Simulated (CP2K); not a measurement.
**C2H2AlF (SMILES F[C]1=[CH][AlH]1) at B3LYP-D2/6-31G (lebedev grid 302, ngrids 5, radial grid 100)**

Aim: the energy difference between two shapes of C2H2AlF at B3LYP-D2/6-31G (lebedev grid 302, ngrids 5, radial grid 100), from 2 runs. 

Program for the calculation: CP2K 2026.2.

1 further run of the same task is left out (set aside as unsound or not needed).

### 1 The structure to begin with

The species is C2H2AlF (6 atoms), meant as a singlet with charge 0. SMILES: `F[C]1=[CH][AlH]1`. Geometry: a GFN2-xTB relaxation, a rough one for these elements and not checked as a minimum.

Bond lengths: F1–C2 1.359 Å, C2–C3 1.388 Å, C2–Al4 1.943 Å, C3–Al4 1.934 Å, C3–H5 1.086 Å, Al4–H6 1.561 Å. Angles: F1–C2–C3 121.5°, F1–C2–Al4 169.8°, C3–C2–Al4 68.7°, C2–C3–Al4 69.4°, C2–Al4–C3 42.0°, C2–C3–H5 126.3°, Al4–C3–H5 164.4°, C2–Al4–H6 158.2°, C3–Al4–H6 159.8°.

### 2 Energy and one-electron properties at B3LYP-D2/6-31G (lebedev grid 302, ngrids 5, radial grid 100)

Input file gas.inp:

```
&GLOBAL
  PROJECT gas
  RUN_TYPE ENERGY_FORCE
  PRINT_LEVEL MEDIUM
&END GLOBAL

&FORCE_EVAL
  METHOD Quickstep
  &DFT
    BASIS_SET_FILE_NAME ./6_31g.basis
    POTENTIAL_FILE_NAME POTENTIAL
    CHARGE 0
    MULTIPLICITY 1
    &QS
      METHOD GAPW
      EPS_DEFAULT 1.0E-10
    &END QS
    &MGRID
      CUTOFF 220
      REL_CUTOFF 60
      NGRIDS 5
    &END MGRID
    ! no periodic images
    &POISSON
      PERIODIC NONE
      POISSON_SOLVER WAVELET
    &END POISSON
    &SCF
      SCF_GUESS ATOMIC
      EPS_SCF 1.0E-07
      MAX_SCF 150
      ADDED_MOS 10
      &DIAGONALIZATION
        ALGORITHM STANDARD
      &END DIAGONALIZATION
      &MIXING
        METHOD DIRECT_P_MIXING
        ALPHA 0.4
      &END MIXING
    &END SCF
    &XC
      &XC_FUNCTIONAL
        &HYB_GGA_XC_B3LYP
        &END HYB_GGA_XC_B3LYP
      &END XC_FUNCTIONAL
      &HF
        FRACTION 0.2
        &SCREENING
          EPS_SCHWARZ 1.0E-09
          SCREEN_ON_INITIAL_P F
        &END SCREENING
        &INTERACTION_POTENTIAL
          POTENTIAL_TYPE COULOMB
        &END INTERACTION_POTENTIAL
        &MEMORY
          MAX_MEMORY 1050
        &END MEMORY
      &END HF
      &VDW_POTENTIAL
        POTENTIAL_TYPE PAIR_POTENTIAL
        &PAIR_POTENTIAL
          TYPE DFTD2
          REFERENCE_FUNCTIONAL B3LYP
          R_CUTOFF 15
        &END PAIR_POTENTIAL
      &END VDW_POTENTIAL
    &END XC
    &LOCALIZE
      METHOD JACOBI
      OPERATOR BERRY
      EPS_LOCALIZATION 1.0E-5
      &PRINT
        &WANNIER_CENTERS
          IONS+CENTERS T
          FILENAME =centres.xyz
        &END WANNIER_CENTERS
        &WANNIER_SPREADS
          FILENAME =spreads.txt
        &END WANNIER_SPREADS
      &END PRINT
    &END LOCALIZE
    ! extra output
    &PRINT
      &MOMENTS
        PERIODIC F
        REFERENCE COM
        MAX_MOMENT 2
      &END MOMENTS
      &MO ON
        ENERGIES T
        OCCUPATION_NUMBERS T
        NDIGITS 6
        &EACH
          QS_SCF 0
        &END EACH
        ADD_LAST NUMERIC
      &END MO
      &HIRSHFELD OFF
      &END HIRSHFELD
    &END PRINT
  &END DFT
  ! atoms, cell and kinds
  &SUBSYS
    ! vacuum box
    &CELL
      ABC [angstrom] 11 11 11
      PERIODIC NONE
    &END CELL
    &COORD
      UNIT bohr
      F      0.0641940    -3.7664887     1.6948198
      C     -0.3391303    -1.4470389     0.6686418
      C      1.6533970     0.0811637    -0.0893463
      Al    -1.5476479     1.7264916    -0.7271666
      H      3.6512532    -0.3729186     0.0422165
      H     -3.4820472     3.7787908    -1.5891841
    &END COORD
    &TOPOLOGY
      &CENTER_COORDINATES
      &END CENTER_COORDINATES
    &END TOPOLOGY
    &KIND F
      BASIS_SET 6-31G
      POTENTIAL ALL
      LEBEDEV_GRID 302
      RADIAL_GRID 100
    &END KIND
    &KIND C
      BASIS_SET 6-31G
      POTENTIAL ALL
      LEBEDEV_GRID 302
      RADIAL_GRID 100
    &END KIND
    &KIND Al
      BASIS_SET 6-31G
      POTENTIAL ALL
      LEBEDEV_GRID 302
      RADIAL_GRID 100
    &END KIND
    &KIND H
      BASIS_SET 6-31G
      POTENTIAL ALL
      LEBEDEV_GRID 302
      RADIAL_GRID 100
    &END KIND
  &END SUBSYS
  ! extra output
  &PRINT
    &FORCES ON
    &END FORCES
  &END PRINT
&END FORCE_EVAL
```

Run with:

```sh
$ OMP_NUM_THREADS=1 cp2k.psmp -i gas.inp -o gas.out
```

The program printed:

```text
CP2K| version string:                                       CP2K version 2026.2
[...]
 GLOBAL| Method name                                                        CP2K
[...]
 GLOBAL| Run type                                                   ENERGY_FORCE
[...]
 DFT| Spin restricted Kohn-Sham (RKS) calculation                            RKS
 DFT| Multiplicity                                                             1
[...]
 DFT| Charge                                                                   0
[...]
 FUNCTIONAL| HYB_GGA_XC_B3LYP:
[...]
 QS| Method:                                                                GAPW
[...]
 QS| Density cutoff [a.u.]:                                                110.0
[...]
 QS| Relative density cutoff [a.u.]:                                        30.0
[...]
                             - Atoms:                                          6
[...]
                             - Spherical basis functions:                     44
[...]
 Number of electrons:                                                         36
[...]
     1 P_Mix/Diag. 0.40E+00    6.0     0.58582570      -420.0987719750 -4.20E+02
[...]
    15 DIIS/Diag.  0.17E-06    2.8     0.00000008      -419.5376909991  1.14E-13
  *** SCF run converged in    15 steps ***
[...]
  Overlap energy of the core charge distribution:               0.00000243427057
  Self energy of the core charge distribution:               -271.55209708460694
  Core Hamiltonian energy:                                   -151.49887348393963
  Hartree energy:                                              73.09463462552650
  Exchange-correlation energy:                                -10.31124555617164
  Hartree-Fock Exchange energy:                                -7.83252291740283
  Dispersion energy:                                           -0.00246108155411
[...]
                     Mulliken Population Analysis
 #  Atom  Element  Kind  Atomic population                           Net charge
       1     F        1          9.322126                             -0.322126
       2     C        2          5.933747                              0.066253
       3     C        2          6.378188                             -0.378188
       4     Al       3         12.417931                              0.582069
       5     H        4          0.862122                              0.137878
       6     H        4          1.085886                             -0.085886
 # Total charge                             36.000000                  0.000000
[...]
  Dipole moment [Debye]
    X= -0.6512751E+00 Y=  0.2250656E+01 Z= -0.1002055E+01  Total=      2.5482787
  Quadrupole moment [Debye*Angstrom]
[...]
 ENERGY| Total FORCE_EVAL ( QS ) energy [hartree]           -419.537690999127335
 FORCES| Atomic forces [hartree/bohr]
 FORCES|   Atom     x               y               z               |f|
 FORCES|      1 -9.53920396E-03 -2.13417497E-02  8.59019739E-03   2.49049831E-02
 FORCES|      2  1.84506984E-02  3.34576189E-02 -1.60481090E-02   4.14413119E-02
 FORCES|      3 -2.36110702E-02 -3.69626320E-03  3.32760532E-03   2.41291930E-02
 FORCES|      4  1.75217823E-02 -1.45129412E-02  9.92525498E-03   2.48223489E-02
 FORCES|      5  1.27068455E-03  5.45462575E-03 -2.43062428E-03   6.10536778E-03
 FORCES|      6 -3.51824410E-03  3.13143382E-03 -1.27629866E-03   4.87984196E-03
 FORCES| Sum     5.74647019E-04  2.49272440E-03  2.08802580E-03
 FORCES| Total atomic force                                       3.30208205E-03
[...]
```

It also wrote centres.xyz:

```text
24
 Particles+Wannier centers. Iteration:1_0
  F         5.4892000223        3.5036050281        6.3689100084
  C         5.2757699951        4.7310049987        5.8258799988
  C         6.3301700298        5.5396949847        5.4247699719
 Al         4.6362500250        6.4103650101        5.0872500060
  H         7.3873899969        5.2994049808        5.4943900072
  H         3.6126100031        7.4963949719        4.6310899916
  X         4.6362561279       -4.5896436115        5.0872537557
  X         5.4891853118        3.5037108994       -4.6311375349
  X         5.2759157786        4.7308432631       -5.1740524692
  X        -4.6698913989       -5.4603758278        5.4248043606
  X         4.7903576990       -4.5678734657        5.0500982923
  X         4.6193496167       -4.5897699643        5.2469032406
  X         4.5491641729       -4.4710642714        5.0246821387
  X         4.5862090968       -4.7300652265        5.0278993928
  X        -5.3692279923        3.5914379555       -4.4295268278
  X        -5.2165711023        5.3189465425       -5.1404881375
  X         5.3952263581        3.9184884567       -4.8144363801
  X        -3.9691567952        5.3927088737        5.4653872818
  X        -5.3707845588        3.4097535017       -4.8341718395
  X         5.2399680641        3.3961897231       -4.5832356592
  X         3.8335180917       -3.7424370077        4.7317691177
  X        -5.0439118916       -4.9117024749        5.1936530224
  X        -5.2316369048        5.0792709853        5.3445555144
  X         4.6973288425        5.0850597038       -5.3176192879
```

It also wrote spreads.txt:

```text
18
1_0
     1      0.02224589      0.02223835
     2      0.04571652      0.04568471
     3      0.10184699      0.10168917
     4      0.10196775      0.10180953
     5      0.36519598      0.36312124
     6      0.36694494      0.36484249
     7      0.36545409      0.36341902
     8      0.36637905      0.36431652
     9      1.56267743      1.52562624
    10      4.04550209      3.80386142
    11      1.64373411      1.59895875
    12      2.44684396      2.35483271
    13      1.54755721      1.51062677
    14      1.34622249      1.31869768
    15      3.99549760      3.76173422
    16      4.07499276      3.83014149
    17      3.94990121      3.72016424
    18      3.82567710      3.61057232
 Total    30.1743571803   28.7623368824
```

It took 58 s on 1 thread of Arm Neoverse N1, shared host; peak memory 0.5 GiB.

Atomic charges (e):

| atom | Mulliken |
| --- | --- |
| F1 | -0.322 |
| C2 | +0.066 |
| C3 | -0.378 |
| Al4 | +0.582 |
| H5 | +0.138 |
| H6 | -0.086 |

### 3 The distorted shape

Input file molecule.inp:

```
&GLOBAL
   PROJECT molecule
   RUN_TYPE ENERGY_FORCE
   PRINT_LEVEL MEDIUM
&END GLOBAL

&FORCE_EVAL
   METHOD QS
   &DFT
      BASIS_SET_FILE_NAME ./6_31g.basis
      POTENTIAL_FILE_NAME POTENTIAL
      CHARGE 0
      MULTIPLICITY 1
      &QS
         METHOD GAPW
         EPS_DEFAULT 1.0E-10
      &END QS
      &MGRID
         CUTOFF 220
         REL_CUTOFF 60
         NGRIDS 5
      &END MGRID
      &POISSON
         PERIODIC NONE
         POISSON_SOLVER WAVELET
      &END POISSON
      &SCF
         SCF_GUESS ATOMIC
         EPS_SCF 1.0E-07
         MAX_SCF 150
         ADDED_MOS 10
         &DIAGONALIZATION
            ALGORITHM STANDARD
         &END DIAGONALIZATION
         &MIXING
            METHOD DIRECT_P_MIXING
            ALPHA 0.4
         &END MIXING
      &END SCF
      &XC
         &XC_FUNCTIONAL
            &HYB_GGA_XC_B3LYP
            &END HYB_GGA_XC_B3LYP
         &END XC_FUNCTIONAL
         &HF
            FRACTION 0.2
            &SCREENING
               EPS_SCHWARZ 1.0E-09
               SCREEN_ON_INITIAL_P F
            &END SCREENING
            &INTERACTION_POTENTIAL
               POTENTIAL_TYPE COULOMB
            &END INTERACTION_POTENTIAL
            &MEMORY
               MAX_MEMORY 1050
            &END MEMORY
         &END HF
         &VDW_POTENTIAL
            POTENTIAL_TYPE PAIR_POTENTIAL
            &PAIR_POTENTIAL
               TYPE DFTD2
               REFERENCE_FUNCTIONAL B3LYP
               R_CUTOFF 15
            &END PAIR_POTENTIAL
         &END VDW_POTENTIAL
      &END XC
      &LOCALIZE
         METHOD JACOBI
         OPERATOR BERRY
         EPS_LOCALIZATION 1.0E-5
         &PRINT
            &WANNIER_CENTERS
               IONS+CENTERS T
               FILENAME =centres.xyz
            &END WANNIER_CENTERS
            &WANNIER_SPREADS
               FILENAME =spreads.txt
            &END WANNIER_SPREADS
         &END PRINT
      &END LOCALIZE
      &PRINT
         &MOMENTS
            PERIODIC F
            REFERENCE COM
            MAX_MOMENT 2
         &END MOMENTS
         &MO ON
            ENERGIES T
            OCCUPATION_NUMBERS T
            NDIGITS 6
            &EACH
               QS_SCF 0
            &END EACH
            ADD_LAST NUMERIC
         &END MO
         &HIRSHFELD OFF
         &END HIRSHFELD
      &END PRINT
   &END DFT
   &SUBSYS
      &CELL
         ABC [angstrom] 11 11 11
         PERIODIC NONE
      &END CELL
      &COORD
         UNIT bohr
         F      0.0641940    -3.7664887     1.6948198
         C     -0.3391303    -1.4470389     0.6686418
         C      1.9735298    -0.0833842    -0.0255585
         Al    -1.5476479     1.7264916    -0.7271666
         H      3.6512532    -0.3729186     0.0422165
         H     -3.4820472     3.7787908    -1.5891841
      &END COORD
      &TOPOLOGY
         &CENTER_COORDINATES
         &END CENTER_COORDINATES
      &END TOPOLOGY
      &KIND F
         BASIS_SET 6-31G
         POTENTIAL ALL
         LEBEDEV_GRID 302
         RADIAL_GRID 100
      &END KIND
      &KIND C
         BASIS_SET 6-31G
         POTENTIAL ALL
         LEBEDEV_GRID 302
         RADIAL_GRID 100
      &END KIND
      &KIND Al
         BASIS_SET 6-31G
         POTENTIAL ALL
         LEBEDEV_GRID 302
         RADIAL_GRID 100
      &END KIND
      &KIND H
         BASIS_SET 6-31G
         POTENTIAL ALL
         LEBEDEV_GRID 302
         RADIAL_GRID 100
      &END KIND
   &END SUBSYS
   &PRINT
      &FORCES ON
      &END FORCES
   &END PRINT
&END FORCE_EVAL
```

Run with:

```sh
$ OMP_NUM_THREADS=1 cp2k.psmp molecule.inp > molecule.out
```

The program printed:

```text
CP2K| version string:                                       CP2K version 2026.2
[...]
 GLOBAL| Method name                                                        CP2K
[...]
 GLOBAL| Run type                                                   ENERGY_FORCE
[...]
 DFT| Spin restricted Kohn-Sham (RKS) calculation                            RKS
 DFT| Multiplicity                                                             1
[...]
 DFT| Charge                                                                   0
[...]
 FUNCTIONAL| HYB_GGA_XC_B3LYP:
[...]
 QS| Method:                                                                GAPW
[...]
 QS| Density cutoff [a.u.]:                                                110.0
[...]
 QS| Relative density cutoff [a.u.]:                                        30.0
[...]
                             - Atoms:                                          6
[...]
                             - Spherical basis functions:                     44
[...]
 Number of electrons:                                                         36
[...]
     1 P_Mix/Diag. 0.40E+00    6.0     0.56267461      -419.9875440610 -4.20E+02
[...]
    16 DIIS/Diag.  0.16E-06    2.9     0.00000005      -419.4823952616  3.98E-13
  *** SCF run converged in    16 steps ***
[...]
  Overlap energy of the core charge distribution:               0.00007987417740
  Self energy of the core charge distribution:               -271.55209708460694
  Core Hamiltonian energy:                                   -151.47264284797592
  Hartree energy:                                              73.16089444785979
  Exchange-correlation energy:                                -10.31194001881750
  Hartree-Fock Exchange energy:                                -7.83088571872462
  Dispersion energy:                                           -0.00243120815117
[...]
                     Mulliken Population Analysis
 #  Atom  Element  Kind  Atomic population                           Net charge
       1     F        1          9.326418                             -0.326418
       2     C        2          5.968810                              0.031190
       3     C        2          6.264258                             -0.264258
       4     Al       3         12.428611                              0.571389
       5     H        4          0.923738                              0.076262
       6     H        4          1.088165                             -0.088165
 # Total charge                             36.000000                 -0.000000
[...]
  Dipole moment [Debye]
    X= -0.8960406E+00 Y=  0.2139446E+01 Z= -0.9446343E+00  Total=      2.5044868
  Quadrupole moment [Debye*Angstrom]
[...]
 ENERGY| Total FORCE_EVAL ( QS ) energy [hartree]           -419.482395261621832
 FORCES| Atomic forces [hartree/bohr]
 FORCES|   Atom     x               y               z               |f|
 FORCES|      1 -2.14761821E-02 -3.08263605E-02  1.32236753E-02   3.98290909E-02
 FORCES|      2  8.91850956E-02  4.95994047E-02 -2.56976390E-02   1.05235217E-01
 FORCES|      3 -3.33004430E-01  4.69595162E-02 -9.91067188E-03   3.36445193E-01
 FORCES|      4  5.10444758E-02 -2.61891899E-02  1.40869583E-02   5.90749911E-02
 FORCES|      5  2.20456820E-01 -4.10421119E-02  1.03760393E-02   2.24484580E-01
 FORCES|      6 -4.99603470E-03  3.06109880E-03 -1.19213050E-03   5.97928622E-03
 FORCES| Sum     1.20974463E-03  1.56235757E-03  8.86231472E-04
 FORCES| Total atomic force                                       2.16560603E-03
[...]
```

It also wrote spreads.txt:

```text
18
1_0
     1      0.02223979      0.02223226
     2      0.04572388      0.04569206
     3      0.10158609      0.10142908
     4      0.10187894      0.10172094
     5      0.36626345      0.36417407
     6      0.36690062      0.36479929
     7      0.36555018      0.36351147
     8      0.36626570      0.36420859
     9      1.35053245      1.32281301
    10      4.25491715      3.98824469
    11      2.02485365      1.96256499
    12      1.64330551      1.59861182
    13      1.57108419      1.53364287
    14      1.55184984      1.51475125
    15      4.04236949      3.80312693
    16      3.64829254      3.45231132
    17      4.74243463      4.41160876
    18      4.36941298      4.08667493
 Total    30.9354610723   29.4021183289
```

Wall time 61 s (1 thread of Arm Neoverse N1, shared host); peak memory 0.5 GiB.

Atomic charges (e):

| atom | Mulliken |
| --- | --- |
| F1 | -0.326 |
| C2 | +0.031 |
| C3 | -0.264 |
| Al4 | +0.571 |
| H5 | +0.076 |
| H6 | -0.088 |

### 4 What came out

Level: B3LYP-D2/6-31G (lebedev grid 302, ngrids 5, radial grid 100).

| quantity | value |
| --- | --- |
| first shape: total energy | -419.53769 Eh |
| first shape: dipole moment | 2.55 D |
| first shape: HOMO energy | -7.25 eV |
| first shape: LUMO energy | -1.27 eV |
| first shape: HOMO–LUMO gap | 5.99 eV |
| first shape: dispersion energy | -6.46 kJ/mol |
| first shape: largest force on an atom | 2.131 eV/Å |
| distorted shape: total energy | -419.48240 Eh |
| distorted shape: dipole moment | 2.50 D |
| distorted shape: HOMO energy | -6.97 eV |
| distorted shape: LUMO energy | -1.46 eV |
| distorted shape: HOMO–LUMO gap | 5.51 eV |
| distorted shape: dispersion energy | -6.38 kJ/mol |
| distorted shape: largest force on an atom | 17.301 eV/Å |
| energy change with the atoms displaced | 1.505 eV |

In words: With the atoms displaced the energy rises by 1.50 eV (145 kJ/mol). The first shape isn't relaxed at this level, so the change isn't measured from a minimum. The largest force (first shape) is 2.13 eV/Å: the shape isn't a stationary point for this species at this level.
